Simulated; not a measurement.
# S started on an O site in orthorhombic Pca2_1 HfO2, 96 atoms, charge 0

How does the host give way around this defect, and what happens to the levels at the gap? The levels of theory are PBEsol, HSE06 and r²SCAN.

Method: density functional theory, PAW datasets, plane waves.

### Step 1. The starting cell

96 atoms (32 Hf, 63 O, 1 S); a = 10.457 Å, b = 10.035 Å, c = 10.083 Å, α = 90.00°, β = 90.00°, γ = 90.00°. All atoms were shaken off their sites by about 0.02 Å along each axis; atoms next to an added one may be pushed further to make room. Defect site 1: (0.617, 0.270, 0.500).

The runs, in order: (2) PBEsol relaxation at the single k point (¼, ¼, ¼), on 1 × NVIDIA GB200 with 8 threads of Arm Neoverse-V2; (3) HSE06 single point at the single k point (¼, ¼, ¼), on 1 × NVIDIA GB200 with 8 threads of Arm Neoverse-V2; (4) r²SCAN single point at the single k point (¼, ¼, ¼), on 1 × NVIDIA GB200 with 8 threads of Arm Neoverse-V2.

### Step 2. Relaxing the atoms with PBEsol

Contents of in.yaml:

```yaml
crystal:
  lattice:
    - [10.456577, 0.000000, 0.000000]
    - [0.000000, 10.034553, 0.000000]
    - [0.000000, 0.000000, 10.083143]
  atoms:
    - { symbol: Hf, position: [0.017651, 0.132890, 0.121948] }
    - { symbol: Hf, position: [0.021033, 0.129222, 0.623218] }
    - { symbol: Hf, position: [0.015996, 0.631250, 0.122480] }
    - { symbol: Hf, position: [0.013489, 0.639108, 0.625509] }
    - { symbol: Hf, position: [0.520688, 0.131705, 0.126071] }
    - { symbol: Hf, position: [0.514751, 0.132485, 0.621112] }
    - { symbol: Hf, position: [0.516938, 0.634856, 0.123545] }
    - { symbol: Hf, position: [0.516788, 0.636269, 0.627687] }
    - { symbol: Hf, position: [0.485816, 0.365664, 0.372892] }
    - { symbol: Hf, position: [0.482369, 0.366121, 0.873411] }
    - { symbol: Hf, position: [0.480974, 0.865791, 0.375116] }
    - { symbol: Hf, position: [0.480426, 0.864858, 0.872578] }
    - { symbol: Hf, position: [0.982712, 0.370387, 0.375147] }
    - { symbol: Hf, position: [0.981720, 0.364802, 0.874293] }
    - { symbol: Hf, position: [0.981223, 0.868538, 0.373632] }
    - { symbol: Hf, position: [0.985621, 0.866930, 0.872330] }
    - { symbol: Hf, position: [0.268080, 0.366078, 0.123060] }
    - { symbol: Hf, position: [0.266155, 0.366191, 0.624120] }
    - { symbol: Hf, position: [0.265719, 0.864641, 0.123828] }
    - { symbol: Hf, position: [0.268130, 0.869414, 0.622808] }
    - { symbol: Hf, position: [0.765318, 0.366273, 0.124779] }
    - { symbol: Hf, position: [0.767272, 0.364311, 0.625582] }
    - { symbol: Hf, position: [0.768047, 0.863984, 0.123291] }
    - { symbol: Hf, position: [0.768673, 0.867611, 0.624875] }
    - { symbol: Hf, position: [0.232684, 0.132963, 0.375921] }
    - { symbol: Hf, position: [0.233404, 0.134594, 0.871533] }
    - { symbol: Hf, position: [0.232203, 0.631655, 0.375391] }
    - { symbol: Hf, position: [0.233128, 0.633123, 0.871310] }
    - { symbol: Hf, position: [0.737125, 0.130620, 0.375103] }
    - { symbol: Hf, position: [0.732337, 0.134314, 0.873546] }
    - { symbol: Hf, position: [0.734902, 0.633055, 0.376258] }
    - { symbol: Hf, position: [0.732492, 0.633895, 0.873188] }
    - { symbol: O, position: [0.181655, 0.036483, 0.054786] }
    - { symbol: O, position: [0.184695, 0.035046, 0.554744] }
    - { symbol: O, position: [0.180141, 0.533936, 0.054883] }
    - { symbol: O, position: [0.183363, 0.536124, 0.554589] }
    - { symbol: O, position: [0.678980, 0.033988, 0.053287] }
    - { symbol: O, position: [0.684325, 0.032704, 0.555553] }
    - { symbol: O, position: [0.680518, 0.536215, 0.054565] }
    - { symbol: O, position: [0.684088, 0.535006, 0.552919] }
    - { symbol: O, position: [0.314717, 0.468858, 0.303196] }
    - { symbol: O, position: [0.316703, 0.465862, 0.803679] }
    - { symbol: O, position: [0.316731, 0.962133, 0.308702] }
    - { symbol: O, position: [0.316903, 0.963104, 0.808678] }
    - { symbol: O, position: [0.816801, 0.465074, 0.303444] }
    - { symbol: O, position: [0.813725, 0.464559, 0.805931] }
    - { symbol: O, position: [0.812228, 0.964810, 0.302304] }
    - { symbol: O, position: [0.814688, 0.965340, 0.804410] }
    - { symbol: O, position: [0.436993, 0.462330, 0.056041] }
    - { symbol: O, position: [0.434358, 0.464399, 0.553660] }
    - { symbol: O, position: [0.433724, 0.964167, 0.052877] }
    - { symbol: O, position: [0.436351, 0.964700, 0.558153] }
    - { symbol: O, position: [0.933588, 0.463047, 0.053882] }
    - { symbol: O, position: [0.931795, 0.468106, 0.553705] }
    - { symbol: O, position: [0.936620, 0.963697, 0.054927] }
    - { symbol: O, position: [0.935674, 0.965695, 0.555460] }
    - { symbol: O, position: [0.064095, 0.031584, 0.305471] }
    - { symbol: O, position: [0.065141, 0.035307, 0.804696] }
    - { symbol: O, position: [0.068282, 0.536560, 0.304178] }
    - { symbol: O, position: [0.065150, 0.536639, 0.803281] }
    - { symbol: O, position: [0.563270, 0.037187, 0.304651] }
    - { symbol: O, position: [0.565741, 0.032507, 0.802108] }
    - { symbol: O, position: [0.565392, 0.536301, 0.300653] }
    - { symbol: O, position: [0.565787, 0.537932, 0.806682] }
    - { symbol: O, position: [0.383546, 0.230031, 0.248971] }
    - { symbol: O, position: [0.380442, 0.230915, 0.747475] }
    - { symbol: O, position: [0.383416, 0.731289, 0.248234] }
    - { symbol: O, position: [0.383134, 0.727151, 0.748515] }
    - { symbol: O, position: [0.881456, 0.227774, 0.249964] }
    - { symbol: O, position: [0.882756, 0.230550, 0.750457] }
    - { symbol: O, position: [0.882312, 0.728284, 0.251169] }
    - { symbol: O, position: [0.884963, 0.732495, 0.747171] }
    - { symbol: O, position: [0.133328, 0.269513, 0.249367] }
    - { symbol: O, position: [0.134156, 0.271016, 0.751678] }
    - { symbol: O, position: [0.132893, 0.770807, 0.252629] }
    - { symbol: O, position: [0.129958, 0.769462, 0.748419] }
    - { symbol: O, position: [0.633549, 0.270137, 0.246794] }
    - { symbol: O, position: [0.632608, 0.270282, 0.749745] }
    - { symbol: O, position: [0.633092, 0.768704, 0.249878] }
    - { symbol: O, position: [0.631171, 0.769918, 0.746586] }
    - { symbol: O, position: [0.117426, 0.269218, 0.499074] }
    - { symbol: O, position: [0.119412, 0.271195, 0.999021] }
    - { symbol: O, position: [0.116559, 0.770126, 0.499066] }
    - { symbol: O, position: [0.118907, 0.771638, 0.998035] }
    - { symbol: O, position: [0.614315, 0.272189, 0.998262] }
    - { symbol: O, position: [0.620115, 0.770113, 0.501219] }
    - { symbol: O, position: [0.616598, 0.771250, 0.000183] }
    - { symbol: O, position: [0.367003, 0.228238, 0.501171] }
    - { symbol: O, position: [0.370018, 0.228609, 0.999881] }
    - { symbol: O, position: [0.367234, 0.733352, 0.497580] }
    - { symbol: O, position: [0.367945, 0.728348, 0.997274] }
    - { symbol: O, position: [0.869969, 0.229099, 0.499679] }
    - { symbol: O, position: [0.865578, 0.229527, 0.000023] }
    - { symbol: O, position: [0.867329, 0.731345, 0.502353] }
    - { symbol: O, position: [0.866508, 0.730442, 0.999107] }
    - { symbol: S, position: [0.615865, 0.272872, 0.499634] }
  symmetry: { detect: false }
kpoints:
  mp_grid: { grid: [1, 1, 1], shift: [0.25, 0.25, 0.25] }
hamiltonian:
  xc: pbesol
scf:
  occupations: { method: fermi_dirac, width: 0.01 }
relax:
  f_tol: 0.03
  max_steps: 80
  escape_saddle: false
  adjacent_minimum: "off"
output:
  forces: true
  eigenvalues: true
  populations: true
```

Run with:

```console
dft run in.yaml --threads 8 --pin off --max-ram 118750MiB --runs-dir r --events-out ev --progress --plain --backend cuda --devices 0, --max-vram 170GiB
```

Output:

```text
Pseudopotentials: kind: paw
Functional definition: PBEsol
  exchange = pbesol_x
  correlation = pbesol_c
Crystal: 96 atoms, lattice volume = 1057.995 Å³
Basis set: ecut = 420 eV, 20751 PW (Γ), exchange–correlation on 144×144×144 points (8 copies of the dense FFT grid, shifted against one another)
Bands: 730, of which v1, the nominal top of the filled ones, is band 608 counted from 1 (607 counted from 0)
Symmetry: 1 space group operations
k-points: 1
Non-local potential: Hf, projectors of the file, l = 0: 3, l = 1: 2, l = 2: 2, l = 3: 3
Non-local potential: O, projectors of the file, l = 0: 2, l = 1: 2, l = 2: 1
Non-local potential: S, projectors of the file, l = 0: 2, l = 1: 2, l = 2: 2
PAW form: soft (Blöchl's): semilocal exchange-correlation on the pseudo side does not see the compensation charge
PAW frozen core: Hf, regenerated for the run's functional, and the local potential with it (the file was generated under x = pbe(κ = 0.804, μ = 0.2195149727645171), c = pbe(β = 0.06672455060314922))
PAW frozen core: O, regenerated for the run's functional, and the local potential with it (the file was generated under x = pbe(κ = 0.804, μ = 0.2195149727645171), c = pbe(β = 0.06672455060314922))
PAW frozen core: S, regenerated for the run's functional, and the local potential with it (the file was generated under x = pbe(κ = 0.804, μ = 0.2195149727645171), c = pbe(β = 0.06672455060314922))
PAW one-centre angular grid: Hf, 590 points (default); XC on 64 Gauss nodes
PAW one-centre angular grid: O, 110 points (default); XC on 64 Gauss nodes
PAW one-centre angular grid: S, 110 points (default); XC on 64 Gauss nodes
Initial density: superposition of atomic densities (neutral atoms: chi_scale 0, normalization atom), corrected by the library's trained network
Initial wavefunctions: pseudopotential atomic-orbital guess
Functional: x = pbesol(κ = 0.804, μ = 0.12345679012345678), c = pbesol(β = 0.046)
SCF iter   1: F=—  HF=-535525.402270 eV  |F-HF|=—  |Δ(HF+E_count)|=         —  Δρ=1.86e-2  dr2=2.96e0  ethr=1.77e-3  ⟨swp⟩=5.0  Hψ=2220  notcnv=0  defer=98
preconditioner: auto → Resta (q_TF=auto, 2.792 Å⁻¹)  ε∞=5.7  [insulator: Δε(μ)=3.926 eV  Ē_g=17.939 eV  σ=0.010 eV  W_gap=1.00  n_scr=400 (ndim 8)  ℏωp=38.7 eV  f_vac=0.037  D(μ)=0.00/eV (n_scr^D=0)  ε∞_Penn≈5.7]
SCF iter   2: F=—  HF=-535524.645795 eV  |F-HF|=—  |Δ(HF+E_count)|=   7.56e-1  Δρ=3.07e-3  dr2=5.24e-2  ethr=2.44e-4  ⟨swp⟩=2.0  Hψ=1317  notcnv=0  defer=116
SCF iter   3: F=—  HF=-535524.651080 eV  |F-HF|=—  |Δ(HF+E_count)|=   5.29e-3  Δρ=1.63e-3  dr2=1.95e-2  ethr=4.31e-6  ⟨swp⟩=3.0  Hψ=1038  notcnv=0  defer=116
SCF iter   4: F=—  HF=-535524.659305 eV  |F-HF|=—  |Δ(HF+E_count)|=   8.23e-3  Δρ=7.87e-4  dr2=5.30e-3  ethr=1.60e-6  ⟨swp⟩=2.0  Hψ=1327  notcnv=0  defer=116
SCF iter   5: F=—  HF=-535524.655954 eV  |F-HF|=—  |Δ(HF+E_count)|=   3.35e-3  Δρ=2.11e-4  dr2=5.14e-4  ethr=4.36e-7  ⟨swp⟩=2.0  Hψ=1226  notcnv=0  defer=116
SCF iter   6: F=—  HF=-535524.655968 eV  |F-HF|=—  |Δ(HF+E_count)|=   1.34e-5  Δρ=6.95e-5  dr2=5.90e-5  ethr=4.22e-8  ⟨swp⟩=2.0  Hψ=1222  notcnv=0  defer=116
SCF iter   7: F=-535524.655957 eV  HF=-535524.655962 eV  |F-HF|=4.77e-6  |Δ(HF+E_count)|=   6.20e-6  Δρ=3.17e-5  dr2=8.53e-6  ethr=1.85e-9  ⟨swp⟩=11.0  Hψ=3158  notcnv=0
SCF 1 converged in 7 iterations: F = -535524.655957 eV  dr2 = 8.53e-6
relax step   1: F+E_penalty+E_count = -535524.65595694 eV  Δ(F+E_penalty+E_count) = +0.000e0 eV  max|allowed force component| = 6.307e0 eV/Å  Δτ_max = 0.0000 Å  (7 SCF iters, dr2 threshold 2.25e-5 eV, accepted)
[... 1 line left out ...]
relax step   2: F+E_penalty+E_count = -535527.40398104 eV  Δ(F+E_penalty+E_count) = -2.748e0 eV  max|allowed force component| = 1.026e0 eV/Å  Δτ_max = 0.1948 Å  (6 SCF iters, dr2 threshold 1.00e-4 eV, accepted)
[... 5 lines left out ...]
relax step   5: F+E_penalty+E_count = -535528.19764839 eV  Δ(F+E_penalty+E_count) = -8.541e-3 eV  max|allowed force component| = 4.474e-2 eV/Å  Δτ_max = 0.0155 Å  (5 SCF iters, dr2 threshold 2.26e-5 eV, accepted)
[... 1 line left out ...]
[... 74 lines left out ...]
  atom  51  O     -0.00449850    -0.00399539     0.00241315
  atom  52  O     -0.00716473    -0.00766796    -0.00164623
  atom  53  O      0.00486857     0.00559664     0.00241132
  atom  54  O      0.00324824     0.00334787    -0.00239816
  atom  55  O      0.00399620     0.00198554     0.00148583
  atom  56  O      0.00430299    -0.00017595    -0.00323725
  atom  57  O     -0.00155023     0.00039986     0.00006527
  atom  58  O     -0.00072358    -0.00174148    -0.00078122
  atom  59  O      0.00054680     0.00435845    -0.00129683
  atom  60  O      0.00034131     0.00311514    -0.00035720
  atom  61  O     -0.00235203    -0.00459391     0.00042097
  atom  62  O     -0.00120911    -0.00747760     0.00476756
  atom  63  O     -0.00049786     0.00015110    -0.00275419
  atom  64  O      0.00026683     0.00194711     0.00086869
  atom  65  O     -0.00583562    -0.00075815     0.00021826
  atom  66  O     -0.00392337     0.00088638    -0.00190301
  atom  67  O     -0.00542775    -0.00013008     0.00257213
  atom  68  O     -0.00409259    -0.00032751    -0.00065937
  atom  69  O      0.00441330     0.00019031     0.00091794
  atom  70  O      0.00366376    -0.00121167    -0.00183914
  atom  71  O      0.00540163    -0.00024672    -0.00063348
  atom  72  O      0.00456513     0.00002330    -0.00194342
  atom  73  O     -0.00258988     0.00023896     0.00213569
  atom  74  O     -0.00179383    -0.00114436     0.00107762
  atom  75  O     -0.00133863     0.00065947     0.00010726
  atom  76  O     -0.00151756     0.00082019     0.00145894
  atom  77  O      0.00336805    -0.00155183    -0.00109972
  atom  78  O      0.00498614    -0.00168938     0.00894710
  atom  79  O      0.00205424     0.00185890    -0.00071251
  atom  80  O      0.00198599     0.00231997    -0.00051343
  atom  81  O     -0.00062803    -0.00015885    -0.00086027
  atom  82  O      0.00129703     0.00013832     0.00078106
  atom  83  O      0.00084591     0.00090676    -0.00181012
  atom  84  O      0.00062219    -0.00088548     0.00278370
  atom  85  O      0.00023676    -0.00124105     0.00015577
  atom  86  O     -0.00148658     0.00172231    -0.00359332
  atom  87  O     -0.00009832     0.00160496     0.00062226
  atom  88  O     -0.00939711    -0.00008665    -0.00384253
  atom  89  O     -0.00495739     0.00013607    -0.00030353
  atom  90  O     -0.00469168     0.00234150    -0.00286135
  atom  91  O     -0.00527465     0.00001208     0.00029544
  atom  92  O      0.00725049    -0.00235297    -0.00287855
  atom  93  O      0.00618956    -0.00087625     0.00552882
  atom  94  O      0.00353060    -0.00011798    -0.00041805
  atom  95  O      0.00610882    -0.00015061     0.00308457
  atom  96  S     -0.00149600     0.00475730    -0.00302524
  max |Σ_I F_I| component: 8.54e-5 eV/Å
--- Band table (eV) ---
[... 1 line left out ...]
--- Relaxed structure (6 steps of the walk, 6 accepted, 0 SCFs on fresh bases) ---
  F+E_penalty+E_count = -535528.19846409 eV   max|allowed force component| = 1.662e-2 eV/Å
  atoms:
    - { symbol: Hf, position: [0.01552923983941193, 0.13165638162145674, 0.12447337172862102] }
    - { symbol: Hf, position: [0.017620669788472102, 0.13400575909568854, 0.6232807316581397] }
[... 3 atoms left out ...]
    - { symbol: Hf, position: [0.5115192334793218, 0.11712213867785558, 0.6388153831225084] }
[... 2 atoms left out ...]
    - { symbol: Hf, position: [0.46487299566034057, 0.37346283107426365, 0.3531048080022559] }
[... 12 atoms left out ...]
    - { symbol: Hf, position: [0.7838562672473665, 0.3748295955211245, 0.6384824438341788] }
[... 6 atoms left out ...]
    - { symbol: Hf, position: [0.7355130185984226, 0.1304729343696694, 0.37193939642056434] }
[... 8 atoms left out ...]
    - { symbol: O, position: [0.6827014123916917, 0.03226425931881729, 0.5565340125543623] }
[... 38 atoms left out ...]
    - { symbol: O, position: [0.6294843368673377, 0.26765710285617733, 0.24684845173325387] }
    - { symbol: O, position: [0.6417639076822924, 0.26763994062866253, 0.7622879398941679] }
[... 9 atoms left out ...]
    - { symbol: O, position: [0.35898615956061314, 0.2351938552863485, 0.49269223591290273] }
[... 7 atoms left out ...]
    - { symbol: S, position: [0.6114461102063039, 0.29026666433798015, 0.5089958500673687] }
--- Löwdin populations: 96 sites ---
  site symbol       q [e]
     0     Hf     24.6191
     1     Hf     24.6243
[... 3 atoms left out ...]
     5     Hf     24.7450
[... 2 atoms left out ...]
     8     Hf     24.7880
[... 12 atoms left out ...]
    21     Hf     24.7681
[... 6 atoms left out ...]
    28     Hf     24.6935
[... 8 atoms left out ...]
    37      O      6.6479
[... 38 atoms left out ...]
    76      O      6.6410
    77      O      6.6550
[... 9 atoms left out ...]
    87      O      6.6443
[... 7 atoms left out ...]
    95      S      6.1223
  spilling = 0.002555 (of n_electrons = 1216.000000)
```

It took 6.3 s on 1 × NVIDIA GB200 with 8 threads of Arm Neoverse-V2, shared host; peak host memory 2 GiB.

Step by step:

```csv
accepted step,energy change (eV),largest force component (eV/Å),SCF cycles
1,0.000,6.307,7
2,-2.748,1.026,6
3,-3.498,0.440,6
4,-3.533,0.351,6
5,-3.542,0.045,5
6,-3.543,0.017,6
```

Largest shifts, less the median shift:

```csv
atom,shift (Å),dx,dy,dz
Hf9,0.303,-0.215,0.086,-0.196
Hf22,0.249,0.178,0.113,0.133
Hf6,0.235,-0.029,-0.146,0.182
S96,0.211,-0.042,0.182,0.098
O40,0.208,0.083,0.119,0.148
O50,0.201,-0.102,0.125,-0.120
O78,0.165,0.100,-0.019,0.130
O46,0.150,0.085,0.033,0.119
```

Distances from the placed atom S96:

```csv
atom,before (Å),after (Å),own shift (Å)
Hf9,2.086,2.349,0.306
Hf22,2.227,2.382,0.241
Hf6,2.145,2.413,0.238
Hf29,2.285,2.483,0.036
O78,2.528,2.584,0.161
O77,2.556,2.660,0.049
O88,2.641,2.702,0.139
O50,2.755,2.724,0.201
```

Spacing of the frontier levels at the single k point (¼, ¼, ¼): 3.71 eV (15.686 to 19.393 eV). This point lies off Γ, so the spacing can exceed the gap by much.

[end of part 1 of 2]
